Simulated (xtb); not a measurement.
# SiNH5SeS (SMILES N[SiH](S)[SeH]), step by step

Wanted: an optimisation with harmonic vibrations (singlet SiNH5SeS, GFN2-xTB), then an optimisation with harmonic vibrations (singlet SiNH4SeS−, GFN2-xTB), then an optimisation with harmonic vibrations (singlet SiNH4SeS−, GFN2-xTB), then an optimisation with harmonic vibrations (singlet SiNH4SeS−, GFN2-xTB), then an optimisation with harmonic vibrations (singlet SiNH4SeS−, GFN2-xTB) of H5NSSeSi and its partners. 

The results are computed with xtb 6.7.1.

### 1 The molecule

SiNH5SeS has 9 atoms, charge 0, and is taken as a singlet. As SMILES, `N[SiH](S)[SeH]`. Geometry: a GFN2-xTB relaxation, a rough one for these elements and not checked as a minimum. This is one conformer, not always the lowest. The run starts from this shape.

Bond lengths: N1–Si2 1.708 Å, Si2–S3 2.153 Å, Si2–Se4 2.298 Å, N1–H5 1.006 Å, N1–H6 1.006 Å, Si2–H7 1.459 Å, S3–H8 1.324 Å, Se4–H9 1.432 Å. Some angles: N1–Si2–S3 103.4°, N1–Si2–Se4 107.3°, S3–Si2–Se4 114.1°, N1–Si2–H7 120.0°, S3–Si2–H7 108.6°, Se4–Si2–H7 103.8°, Si2–N1–H5 120.3°, Si2–N1–H6 120.3°, Si2–S3–H8 96.2°, Si2–Se4–H9 95.7°.

### 2 An optimisation with harmonic vibrations at GFN2-xTB (ALPB dmso) (run 1)

File mol.xyz:

```xyz
9

N     -0.05623000     1.15638000    -0.95798000
Si     0.39171000     0.12560000     0.32812000
S      1.08437000    -1.64923000    -0.67417000
Se    -1.47550000    -0.19931000     1.62790000
H      0.52244000     1.22564000    -1.77849000
H     -0.54205000     2.01785000    -0.77266000
H      1.41166000     0.54939000     1.28214000
H      0.94160000    -2.46231000     0.36064000
H     -2.27800000    -0.76402000     0.58449000
```

The run is started by

```console
$ xtb mol.xyz --alpb dmso --ohess --gfn2 | tee out.txt
```

What it wrote:

```text
* xtb version 6.7.1
[...]
      * Solvation model:               ALPB
        Solvent                        dmso
[...]
        Solvent mass                       7.8130E+01 g/mol
[...]
          :  # basis functions                  39          :
[...]
          :  # electrons                        26          :
[...]
          :  Hamiltonian                  GFN2-xTB          :
[...]
          :  net charge                          0          :
          :  unpaired electrons                  0          :
[...]
   *** convergence criteria satisfied after 15 iterations ***
[...]
   *** GEOMETRY OPTIMIZATION CONVERGED AFTER 8 ITERATIONS ***
[...]
   *** convergence criteria satisfied after 3 iterations ***
[...]
         ::                     SUMMARY                     ::
         :::::::::::::::::::::::::::::::::::::::::::::::::::::
         :: total energy             -13.698768591213 Eh    ::
         :: total w/o Gsasa/hb       -13.684680293941 Eh    ::
         :: gradient norm              0.000660453959 Eh/a0 ::
         :: HOMO-LUMO gap              4.444025971594 eV    ::
         ::.................................................::
         :: SCC energy               -13.794540331704 Eh    ::
         :: -> isotropic ES            0.045683047974 Eh    ::
         :: -> anisotropic ES         -0.000777834832 Eh    ::
         :: -> anisotropic XC         -0.001176822951 Eh    ::
         :: -> dispersion             -0.006503260655 Eh    ::
         :: -> Gsolv                  -0.020054369651 Eh    ::
         ::    -> Gelec               -0.005966072380 Eh    ::
         ::    -> Gsasa               -0.014321089595 Eh    ::
         ::    -> Ghb                 -0.006961901724 Eh    ::
         ::    -> Gshift               0.007194694049 Eh    ::
[...]
        13        2.0000           -0.3851281             -10.4799 (HOMO)
        14                         -0.2218132              -6.0358 (LUMO)
[...]
molecular dipole:
                 x           y           z       tot (Debye)
 q only:        0.549       1.117      -1.105
   full:        0.485       1.105      -0.713       3.563
molecular quadrupole (traceless):
[...]
          | TOTAL ENERGY              -13.698768589167 Eh   |
          | TOTAL ENTHALPY            -13.640119162790 Eh   |
          | TOTAL FREE ENERGY         -13.683161939620 Eh   |
          | GRADIENT NORM               0.000660412521 Eh/α |
[...]
```

Standard error:

```text
normal termination of xtb
```

It also wrote vibspectrum:

```text
$vibrational spectrum
#  mode     symmetry     wave number   IR intensity    selection rules
#                         cm**(-1)      (km*mol⁻¹)        IR
     1                      -0.00         0.00000          -
     2                      -0.00         0.00000          -
     3                       0.00         0.00000          -
     4                       0.00         0.00000          -
     5                       0.00         0.00000          -
     6                       0.00         0.00000          -
     7        a             68.88        48.26009         YES
     8        a            107.96         4.73175         YES
     9        a            147.06        31.31708         YES
    10        a            166.42         5.17206         YES
    11        a            201.64        13.83023         YES
    12        a            268.10        21.78926         YES
    13        a            296.86        72.55255         YES
    14        a            426.25       212.01616         YES
    15        a            480.76       124.29675         YES
    16        a            537.26        19.11431         YES
    17        a            614.73       174.30057         YES
    18        a            689.52       125.40720         YES
    19        a            693.02        95.41856         YES
    20        a            785.11       270.04067         YES
    21        a            958.87       135.55056         YES
    22        a           1434.93       154.20090         YES
    23        a           2153.08       282.89093         YES
    24        a           2240.49       281.91081         YES
    25        a           2486.53        69.04678         YES
    26        a           3444.12       137.92565         YES
    27        a           3487.17        20.05715         YES
$end
```

It also wrote xtbopt.xyz:

```text
9
 energy: -13.698768591213 gnorm: 0.000660453959 xtb: 6.7.1
N           -0.05418108020736        1.16723552986748       -0.95478520667313
Si           0.39973125368217        0.12109886197952        0.30457561328899
S            1.10051558487573       -1.66896750948390       -0.68106776825838
Se          -1.48748888306457       -0.21392292201997        1.63473952351585
H            0.48780201451080        1.22813074382445       -1.80245371328712
H           -0.55427151486526        2.02263867072970       -0.76776725083473
H            1.40120688445456        0.49536755748842        1.30096908422847
H            1.03481090311776       -2.46056772224724        0.37576070534612
H           -2.32812516259106       -0.69102321015586        0.59001901269132
```

It took 0.28 s on 1 thread of Intel Xeon 6975P-C (Granite Rapids), shared host.

### 3 SiNH4SeS−: an optimisation with harmonic vibrations at GFN2-xTB (ALPB dmso) (run 2)

File .CHRG:

```
-1
```

File .UHF:

```
0
```

Changes to mol.xyz since step 2:

```diff
@@ -1,3 +1,3 @@
-9
-
+8
+H4NSSeSi
 N     -0.05623000     1.15638000    -0.95798000
@@ -10,2 +10 @@
 H      0.94160000    -2.46231000     0.36064000
-H     -2.27800000    -0.76402000     0.58449000
```

The run is started by

```console
$ xtb mol.xyz --alpb dmso --ohess > run.log 2> xtb.err
```

What it wrote:

```text
* xtb version 6.7.1
[...]
      * Solvation model:               ALPB
        Solvent                        dmso
[...]
        Solvent mass                       7.8130E+01 g/mol
[...]
          :  # basis functions                  38          :
[...]
          :  # electrons                        26          :
[...]
          :  Hamiltonian                  GFN2-xTB          :
[...]
          :  net charge                         -1          :
          :  unpaired electrons                  0          :
[...]
   *** convergence criteria satisfied after 16 iterations ***
[...]
   *** GEOMETRY OPTIMIZATION CONVERGED AFTER 27 ITERATIONS ***
[...]
   *** convergence criteria satisfied after 3 iterations ***
[...]
         ::                     SUMMARY                     ::
         :::::::::::::::::::::::::::::::::::::::::::::::::::::
         :: total energy             -13.534712280491 Eh    ::
         :: total w/o Gsasa/hb       -13.523414083715 Eh    ::
         :: gradient norm              0.000535879290 Eh/a0 ::
         :: HOMO-LUMO gap              4.863097965800 eV    ::
         ::.................................................::
         :: SCC energy               -13.624323627533 Eh    ::
         :: -> isotropic ES            0.158427023381 Eh    ::
         :: -> anisotropic ES         -0.005112424510 Eh    ::
         :: -> anisotropic XC         -0.000388121675 Eh    ::
         :: -> dispersion             -0.006477840761 Eh    ::
         :: -> Gsolv                  -0.092103442846 Eh    ::
         ::    -> Gelec               -0.080805246070 Eh    ::
         ::    -> Gsasa               -0.014280924599 Eh    ::
         ::    -> Ghb                 -0.004211966225 Eh    ::
         ::    -> Gshift               0.007194694049 Eh    ::
[...]
        13        2.0000           -0.3606424              -9.8136 (HOMO)
        14                         -0.1819270              -4.9505 (LUMO)
[...]
molecular dipole:
                 x           y           z       tot (Debye)
 q only:        2.322       1.637      -3.521
   full:        2.088       1.901      -3.211      10.869
molecular quadrupole (traceless):
[...]
          | TOTAL ENERGY              -13.534712283814 Eh   |
          | TOTAL ENTHALPY            -13.483282177461 Eh   |
          | TOTAL FREE ENERGY         -13.524487061726 Eh   |
          | GRADIENT NORM               0.000535971231 Eh/α |
[...]
```

Standard error:

```text
normal termination of xtb
```

It also wrote vibspectrum:

```text
$vibrational spectrum
#  mode     symmetry     wave number   IR intensity    selection rules
#                         cm**(-1)      (km*mol⁻¹)        IR
     1                      -0.00         0.00000          -
     2                      -0.00         0.00000          -
     3                      -0.00         0.00000          -
     4                       0.00         0.00000          -
     5                       0.00         0.00000          -
     6                       0.00         0.00000          -
     7        a             84.77        27.24387         YES
     8        a            118.55        29.92252         YES
     9        a            153.32         7.99493         YES
    10        a            211.55        18.24680         YES
    11        a            244.23        34.97325         YES
    12        a            338.18       189.39620         YES
    13        a            444.97       192.69405         YES
    14        a            476.99       242.75738         YES
    15        a            635.04       118.18203         YES
    16        a            654.58       203.37528         YES
    17        a            697.04       290.43034         YES
    18        a            795.51       264.95464         YES
    19        a            908.03       163.76415         YES
    20        a           1460.71        92.67657         YES
    21        a           2208.85       389.30994         YES
    22        a           2525.67        92.07807         YES
    23        a           3455.95        46.06214         YES
    24        a           3506.45         1.69996         YES
$end
```

Wall time 0.41 s (1 thread of Intel Xeon 6975P-C (Granite Rapids), shared host).

### 4 SiNH4SeS−: an optimisation with harmonic vibrations at GFN2-xTB (ALPB dmso) (run 3)

Changes to mol.xyz since step 3:

```diff
@@ -1,3 +1,3 @@
 8
-H4NSSeSi
+
 N     -0.05623000     1.15638000    -0.95798000
@@ -8,3 +8,3 @@
 H     -0.54205000     2.01785000    -0.77266000
-H      1.41166000     0.54939000     1.28214000
 H      0.94160000    -2.46231000     0.36064000
+H     -2.27800000    -0.76402000     0.58449000
```

The run is started by

```console
$ xtb mol.xyz --ohess --alpb dmso --chrg -1 -u 0 > run.log
```

What it wrote:

```text
* xtb version 6.7.1
[...]
      * Solvation model:               ALPB
        Solvent                        dmso
[...]
        Solvent mass                       7.8130E+01 g/mol
[...]
          :  # basis functions                  38          :
[...]
          :  # electrons                        26          :
[...]
          :  Hamiltonian                  GFN2-xTB          :
[...]
          :  net charge                         -1          :
          :  unpaired electrons                  0          :
[...]
   *** convergence criteria satisfied after 14 iterations ***
[...]
   *** GEOMETRY OPTIMIZATION CONVERGED AFTER 36 ITERATIONS ***
[...]
   *** convergence criteria satisfied after 3 iterations ***
[...]
         ::                     SUMMARY                     ::
         :::::::::::::::::::::::::::::::::::::::::::::::::::::
         :: total energy             -13.475501418730 Eh    ::
         :: total w/o Gsasa/hb       -13.460646917126 Eh    ::
         :: gradient norm              0.000470708640 Eh/a0 ::
         :: HOMO-LUMO gap              3.207268221011 eV    ::
         ::.................................................::
         :: SCC energy               -13.559003203636 Eh    ::
         :: -> isotropic ES            0.140724307285 Eh    ::
         :: -> anisotropic ES         -0.014297084420 Eh    ::
         :: -> anisotropic XC         -0.005992405262 Eh    ::
         :: -> dispersion             -0.005931567035 Eh    ::
         :: -> Gsolv                  -0.098822448198 Eh    ::
         ::    -> Gelec               -0.083967946594 Eh    ::
         ::    -> Gsasa               -0.013300225001 Eh    ::
         ::    -> Ghb                 -0.008748970651 Eh    ::
         ::    -> Gshift               0.007194694049 Eh    ::
[...]
        13        2.0000           -0.3339567              -9.0874 (HOMO)
        14                         -0.2160918              -5.8802 (LUMO)
[...]
molecular dipole:
                 x           y           z       tot (Debye)
 q only:        3.054       1.898      -1.627
   full:        1.938       1.656      -1.705       7.795
molecular quadrupole (traceless):
[...]
          | TOTAL ENERGY              -13.475501413193 Eh   |
          | TOTAL ENTHALPY            -13.424852031734 Eh   |
          | TOTAL FREE ENERGY         -13.468419947270 Eh   |
          | GRADIENT NORM               0.000470735955 Eh/α |
[...]
```

Standard error:

```text
normal termination of xtb
```

It also wrote vibspectrum:

```text
$vibrational spectrum
#  mode     symmetry     wave number   IR intensity    selection rules
#                         cm**(-1)      (km*mol⁻¹)        IR
     1                      -0.00         0.00000          -
     2                      -0.00         0.00000          -
     3                      -0.00         0.00000          -
     4                       0.00         0.00000          -
     5                       0.00         0.00000          -
     6                       0.00         0.00000          -
     7        a             35.85         1.91898         YES
     8        a             90.66         5.69798         YES
     9        a            148.74         2.85685         YES
    10        a            160.23        41.57005         YES
    11        a            211.81         6.15113         YES
    12        a            308.13        28.71868         YES
    13        a            321.59       105.09971         YES
    14        a            327.81        65.46615         YES
    15        a            391.98       220.72625         YES
    16        a            398.07       127.97579         YES
    17        a            677.38        36.87438         YES
    18        a            767.60        88.72250         YES
    19        a            920.30       114.37685         YES
    20        a           1463.97        62.17030         YES
    21        a           2509.36       144.81462         YES
    22        a           2518.54       398.57091         YES
    23        a           3405.45         9.90154         YES
    24        a           3495.72        13.73354         YES
$end
```

It also wrote xtbopt.xyz:

```text
8
 energy: -13.475501418730 gnorm: 0.000470708640 xtb: 6.7.1
N            0.39507370143364        1.25205927675383       -0.95013466447532
Si           0.66847877563552        0.18652922235789        0.35151352053693
S            1.46388739279724       -1.51087906547888       -0.86513583213311
Se          -2.12543464092830       -0.42030838029061        1.27898786672660
H            0.42427321072285        0.97367122777050       -1.92201918702612
H           -0.12700377699371        2.10233938359606       -0.81251796759684
H            1.31938960597187       -2.38241831145152        0.11422776388800
H           -3.43033162081827       -0.75038819956567        1.52293438659574
```

It took 0.33 s on 1 thread of Intel Xeon 6975P-C (Granite Rapids), shared host.

(Part 1 of 2 ends here.)
